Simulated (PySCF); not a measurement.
# CdNH3S (SMILES [NH2][Cd][SH]): a chain of runs, part 2 of 2

PySCF 2.14.0. Earlier steps stand in the parts before.

## (3) A single-point energy at CCSD(T)/Sapporo-DZP (run 3)

Input file input.py:

```python
from pyscf import gto, cc

system = gto.Mole()
system.atom = [
    ('N', (-0.960168, -0.342747, -1.372452)),
    ('Cd', (-0.024303, 0.314959, 0.312782)),
    ('S', (0.998469, 1.224808, 2.291685)),
    ('H', (-1.438712, -1.233197, -1.316903)),
    ('H', (-0.417395, -0.345875, -2.227231)),
    ('H', (1.934471, 0.253062, 2.401738)),
]
system.verbose = 3
system.charge = 0
system.basis = 'sapporo-dzp'
system.spin = 0
system.max_memory = 1860
system.build()

mf = system.RHF()
mf.max_cycle = 100
mf.kernel()

mycc = cc.CCSD(mf, frozen=20)
mycc.kernel()
e_t = mycc.ccsd_t()
e_tot = mycc.e_tot + e_t
print('E(%s) = %.9f' % ('CCSD(T)', e_tot))
mf.analyze()
```

Started as:

```
OMP_NUM_THREADS=1 python input.py
```

The program printed:

```text
converged SCF energy = -5918.74072569129
E(CCSD) = -5919.583030104226  E_corr = -0.842304412936275
CCSD(T) correction = -0.019565241328508
E(CCSD(T)) = -5919.602595346
**** MO energy ****
MO #1   energy= -955.314730822496  occ= 2
MO #2   energy= -142.027621740249  occ= 2
MO #3   energy= -132.075469633769  occ= 2
MO #4   energy= -132.075426124858  occ= 2
MO #5   energy= -132.072842457552  occ= 2
MO #6   energy= -91.9240493875638  occ= 2
MO #7   energy= -27.734882160813   occ= 2
MO #8   energy= -23.6287862560629  occ= 2
MO #9   energy= -23.6286202495415  occ= 2
MO #10  energy= -23.6213350289688  occ= 2
MO #11  energy= -16.1053265816553  occ= 2
MO #12  energy= -16.1053241865305  occ= 2
MO #13  energy= -16.0995085311291  occ= 2
MO #14  energy= -16.0994283086183  occ= 2
MO #15  energy= -16.0963942349637  occ= 2
MO #16  energy= -15.5060201773035  occ= 2
MO #17  energy= -8.92560329032662  occ= 2
MO #18  energy= -6.61296914166024  occ= 2
MO #19  energy= -6.61140983135769  occ= 2
MO #20  energy= -6.60961114834882  occ= 2
MO #21  energy= -4.48125064098754  occ= 2
MO #22  energy= -3.08936596012586  occ= 2
MO #23  energy= -3.08910367006385  occ= 2
MO #24  energy= -3.08406115780218  occ= 2
MO #25  energy= -1.06858845569084  occ= 2
MO #26  energy= -0.921415235123376 occ= 2
MO #27  energy= -0.803220031603801 occ= 2
MO #28  energy= -0.803167024626692 occ= 2
MO #29  energy= -0.800241814763169 occ= 2
MO #30  energy= -0.799482241712424 occ= 2
MO #31  energy= -0.789781648905651 occ= 2
MO #32  energy= -0.589965734903952 occ= 2
MO #33  energy= -0.509565353893001 occ= 2
MO #34  energy= -0.466167256704184 occ= 2
MO #35  energy= -0.392459843157494 occ= 2
MO #36  energy= -0.358891842944994 occ= 2
MO #37  energy= -0.351303372851818 occ= 2
MO #38  energy= 0.0579436695248527 occ= 0
MO #39  energy= 0.147147945088349  occ= 0
MO #40  energy= 0.155210828545864  occ= 0
MO #41  energy= 0.1864818590834    occ= 0
MO #42  energy= 0.231506676393966  occ= 0
MO #43  energy= 0.255771717160558  occ= 0
MO #44  energy= 0.279372595784933  occ= 0
MO #45  energy= 0.377759009172932  occ= 0
MO #46  energy= 0.44212533157474   occ= 0
MO #47  energy= 0.482475954442945  occ= 0
MO #48  energy= 0.508409226281255  occ= 0
MO #49  energy= 0.558587109368882  occ= 0
MO #50  energy= 0.5635634981301    occ= 0
MO #51  energy= 0.58550096952195   occ= 0
MO #52  energy= 0.608451955048971  occ= 0
MO #53  energy= 0.64034059714622   occ= 0
MO #54  energy= 0.679153165376527  occ= 0
MO #55  energy= 0.73865805676377   occ= 0
MO #56  energy= 0.787774436925738  occ= 0
MO #57  energy= 0.832830316466749  occ= 0
MO #58  energy= 0.905754383686002  occ= 0
MO #59  energy= 0.973621931518765  occ= 0
MO #60  energy= 0.998272281660293  occ= 0
MO #61  energy= 1.08945632199881   occ= 0
MO #62  energy= 1.11558132657064   occ= 0
MO #63  energy= 1.15582962763515   occ= 0
MO #64  energy= 1.1857519713936    occ= 0
MO #65  energy= 1.31962484617802   occ= 0
MO #66  energy= 1.37513611648102   occ= 0
MO #67  energy= 1.42622535658965   occ= 0
MO #68  energy= 1.48037837254575   occ= 0
MO #69  energy= 1.49621208294976   occ= 0
MO #70  energy= 1.56232922216474   occ= 0
MO #71  energy= 1.63387273838276   occ= 0
MO #72  energy= 1.81690167573767   occ= 0
MO #73  energy= 1.85204804380379   occ= 0
MO #74  energy= 2.04111270561765   occ= 0
MO #75  energy= 2.10150929890806   occ= 0
MO #76  energy= 2.20722805034906   occ= 0
MO #77  energy= 2.20852742633496   occ= 0
MO #78  energy= 2.20855966913482   occ= 0
MO #79  energy= 2.21383317881366   occ= 0
MO #80  energy= 2.24556496542253   occ= 0
MO #81  energy= 2.27934537970133   occ= 0
MO #82  energy= 2.33793248284809   occ= 0
MO #83  energy= 2.41021437535176   occ= 0
MO #84  energy= 2.4587605006931    occ= 0
MO #85  energy= 2.6880568451739    occ= 0
MO #86  energy= 2.71988014802023   occ= 0
MO #87  energy= 2.7228626935882    occ= 0
MO #88  energy= 3.00119364446229   occ= 0
MO #89  energy= 3.04530921948301   occ= 0
MO #90  energy= 3.52499213510496   occ= 0
MO #91  energy= 3.67634554348038   occ= 0
MO #92  energy= 3.68065621853877   occ= 0
MO #93  energy= 3.79074329789506   occ= 0
MO #94  energy= 3.7935626576268    occ= 0
MO #95  energy= 3.94491294809881   occ= 0
MO #96  energy= 4.05553945679405   occ= 0
 ** Mulliken atomic charges  **
charge of    0N =     -0.97993
charge of    1Cd =      1.26073
charge of    2S =     -0.71078
charge of    3H =      0.18189
charge of    4H =      0.18182
charge of    5H =      0.06627
Dipole moment(X, Y, Z, Debye):  0.29090, -2.05213, -1.56142
```

Wall time 83 s (1 thread of Arm Neoverse N1, shared host); peak memory 0.48 GiB.

## (4) Quasiparticle energies at G0W0/cc-pVTZ-PP (density fitting with def2-universal-jkfit, core potential) (run 4)

Input file calc.py:

```python
from pyscf import gto, gw

mol = gto.M(
    atom=[
    ('N', (-0.960168, -0.342747, -1.372452)),
    ('Cd', (-0.024303, 0.314959, 0.312782)),
    ('S', (0.998469, 1.224808, 2.291685)),
    ('H', (-1.438712, -1.233197, -1.316903)),
    ('H', (-0.417395, -0.345875, -2.227231)),
    ('H', (1.934471, 0.253062, 2.401738)),
],
    spin=0,
    ecp={'Cd': 'cc-pvtz-pp'},
    verbose=4,
    basis={'default': 'cc-pvtz-pp', 'N': 'cc-pvtz', 'S': 'cc-pvtz', 'H': 'cc-pvtz'},
    max_memory=1860,
)

myscf = mol.RHF()
myscf = myscf.density_fit(auxbasis='def2-universal-jkfit')
myscf.max_cycle = 100
myscf = myscf.newton()
myscf.kernel()

e_final = myscf.e_tot
print('E(%s) = %.9f' % ('G0W0', e_final))

nocc = mol.nelec[0]
orbs = list(range(max(0, nocc - 2), min(mol.nao, nocc + 2)))
mygw = gw.GW(myscf, freq_int='ac')
mygw.orbs = orbs
mygw.kernel()
print('orbital   mean field (eV)   quasiparticle (eV)')
for p in orbs:
    print('%4d %12.4f %12.4f' % (p + 1, myscf.mo_energy[p] * 27.211386, mygw.mo_energy[p] * 27.211386))
```

Started as:

```
OMP_NUM_THREADS=1 python calc.py
```

The program printed:

```text
PySCF version 2.14.0

[INPUT] num. atoms = 6
[INPUT] num. electrons = 46
[INPUT] charge = 0
[INPUT] spin (= nelec alpha-beta = 2S) = 0
[INPUT] symmetry False subgroup None
[INPUT] Mole.unit = angstrom
[INPUT] Symbol           X                Y                Z      unit          X                Y                Z       unit  Magmom
[INPUT]  1 N     -0.960168000000  -0.342747000000  -1.372452000000 AA   -1.814454553571  -0.647697960016  -2.593558399112 Bohr   0.0
[INPUT]  2 Cd    -0.024303000000   0.314959000000   0.312782000000 AA   -0.045926014005   0.595186250467   0.591072316694 Bohr   0.0
[INPUT]  3 S      0.998469000000   1.224808000000   2.291685000000 AA    1.886832953868   2.314551675176   4.330657013774 Bohr   0.0
[INPUT]  4 H     -1.438712000000  -1.233197000000  -1.316903000000 AA   -2.718771652125  -2.330404587635  -2.488586002618 Bohr   0.0
[INPUT]  5 H     -0.417395000000  -0.345875000000  -2.227231000000 AA   -0.788762235763  -0.653609023334  -4.208856606141 Bohr   0.0
[INPUT]  6 H      1.934471000000   0.253062000000   2.401738000000 AA    3.655620385913   0.478217872535   4.538627042961 Bohr   0.0

nuclear repulsion = 150.024198717618
number of shells = 45
number of NR pGTOs = 249
number of NR cGTOs = 169
basis = {'default': 'cc-pvtz-pp', 'N': 'cc-pvtz', 'S': 'cc-pvtz', 'H': 'cc-pvtz'}
ecp = {'Cd': 'cc-pvtz-pp'}

******** <class 'pyscf.soscf.newton_ah.SecondOrderDFRHF'> ********
method = SecondOrderDFRHF
initial guess = minao
damping factor = 0
level_shift factor = 0
DIIS = <class 'pyscf.scf.diis.CDIIS'>
diis_start_cycle = 1
diis_space = 8
diis_damp = 0
SCF conv_tol = 1e-09
SCF conv_tol_grad = None
SCF max_cycles = 100
direct_scf = False
******** <class 'pyscf.df.df_jk.DFRHF'> Newton solver flags ********
SCF tol = 1e-09
conv_tol_grad = None
max. SCF cycles = 100
direct_scf = False
max_cycle_inner = 12
max_stepsize = 0.05
ah_start_tol = 1e+09
ah_level_shift = 0
ah_conv_tol = 1e-12
ah_lindep = 1e-14
ah_start_cycle = 1
ah_max_cycle = 40
ah_grad_trust_region = 2.5
kf_interval = 4
kf_trust_region = 5
canonicalization = True
Set conv_tol_grad to 3.16228e-05
Initial guess from minao.
******** <class 'pyscf.df.df.DF'> ********
auxbasis = def2-universal-jkfit
  HOMO = -0.26468485533651  LUMO = -0.0143674861224401  gap/eV = 6.81148
Initial guess E= -620.509622847118  |g|= 0.770232
macro= 0  E= -620.612049905767  delta_E= -0.102427  |g|= 0.0011183  5 KF 17 JK
macro= 1  E= -620.612049941071  delta_E= -3.53036e-08  |g|= 3.86905e-05  2 KF 7 JK
macro= 2  E= -620.612049941072  delta_E= -9.09495e-13  |g|= 4.24503e-06  1 KF 2 JK
Canonicalize SCF orbitals
macro X = 3  E=-620.612049941072  |g|= 4.24503e-06  total 9 KF 30 JK
converged SCF energy = -620.612049941072
E(G0W0) = -620.612049941

******** <class 'pyscf.gw.gw_ac.GWAC'> ********
method = GWAC
GW nocc = 23, nvir = 146
frozen orbitals = None
off-diagonal self-energy = False
GW density matrix = False
density-fitting for exchange = False
outcore for self-energy= False
broadening parameter = 5.000e-03
number of grids = 100
analytic continuation method = pade
imaginary frequency cutoff = 5.0
Pade points = 18
Pade step ratio = 0.667
use perturbative linearized QP eqn = False
QPE max iter = 100
QPE tolerance = 1.0e-06

Starting get_sigma_diag main loop with 100 frequency points.
   0    1    2    3    4    5    6    7    8    9   10   11
  12   13   14   15   16   17   18   19   20   21   22   23
  24   25   26   27   28   29   30   31   32   33   34   35
  36   37   38   39   40   41   42   43   44   45   46   47
  48   49   50   51   52   53   54   55   56   57   58   59
  60   61   62   63   64   65   66   67   68   69   70   71
  72   73   74   75   76   77   78   79   80   81   82   83
  84   85   86   87   88   89   90   91   92   93   94   95
  96   97   98   99
Finished get_sigma_diag main loop.

WARN: GW QP energies may not be sorted from min to max

orbital   mean field (eV)   quasiparticle (eV)
  22     -10.0191      -9.3631
  23      -9.7112      -9.4341
  24       1.2847       0.7029
  25       1.5186       1.1548
```

Run time: 48 s. Hardware: 1 thread of Arm Neoverse N1, shared host; peak memory 0.32 GiB.

## (5) Outcome

This closing draws on all 2 parts.

| quantity | value |
| --- | --- |
| run 1, wB97X-D3(BJ)/LANL08: total energy at the end | -114.81104 Eh |
| run 1, wB97X-D3(BJ)/LANL08: dipole moment | 2.98 D |
| run 1, wB97X-D3(BJ)/LANL08: HOMO energy | -9.11 eV |
| run 1, wB97X-D3(BJ)/LANL08: LUMO energy | 0.64 eV |
| run 1, wB97X-D3(BJ)/LANL08: HOMO–LUMO gap | 9.75 eV |
| run 1, wB97X-D3(BJ)/LANL08: dispersion energy | -39.91 kJ/mol |
| run 3, CCSD(T)/Sapporo-DZP: total energy | -5919.60260 Eh |
| run 3, CCSD(T)/Sapporo-DZP: dipole moment (Hartree–Fock density) | 2.59 D |
| run 3, CCSD(T)/Sapporo-DZP: HOMO energy (Hartree–Fock orbitals) | -9.56 eV |
| run 3, CCSD(T)/Sapporo-DZP: LUMO energy (Hartree–Fock orbitals) | 1.58 eV |
| run 3, CCSD(T)/Sapporo-DZP: HOMO–LUMO gap (Hartree–Fock orbitals) | 11.14 eV |
| run 3, CCSD(T)/Sapporo-DZP: correlation energy (20 core orbitals frozen) | -861.9 mEh |
| run 3, CCSD(T)/Sapporo-DZP: (T) correction | -19.57 mEh |
| run 3, CCSD(T)/Sapporo-DZP: T1 diagnostic | 0.015 |
| run 4, G0W0/cc-pVTZ-PP: ground-state or mean-field energy | -620.61205 Eh |
| run 4, G0W0/cc-pVTZ-PP: dipole moment (Hartree–Fock density) | 2.37 D |
| run 4, G0W0/cc-pVTZ-PP: HOMO energy (Hartree–Fock orbitals) | -9.71 eV |
| run 4, G0W0/cc-pVTZ-PP: LUMO energy (Hartree–Fock orbitals) | 1.28 eV |
| run 4, G0W0/cc-pVTZ-PP: HOMO–LUMO gap (Hartree–Fock orbitals) | 11.00 eV |

In words: The optimisation (run 1, wB97X-D3(BJ)/LANL08) took 10 steps and changed the energy by -0.454 eV. The triples (run 3, CCSD(T)/Sapporo-DZP) make up 2.3 % of the correlation energy.
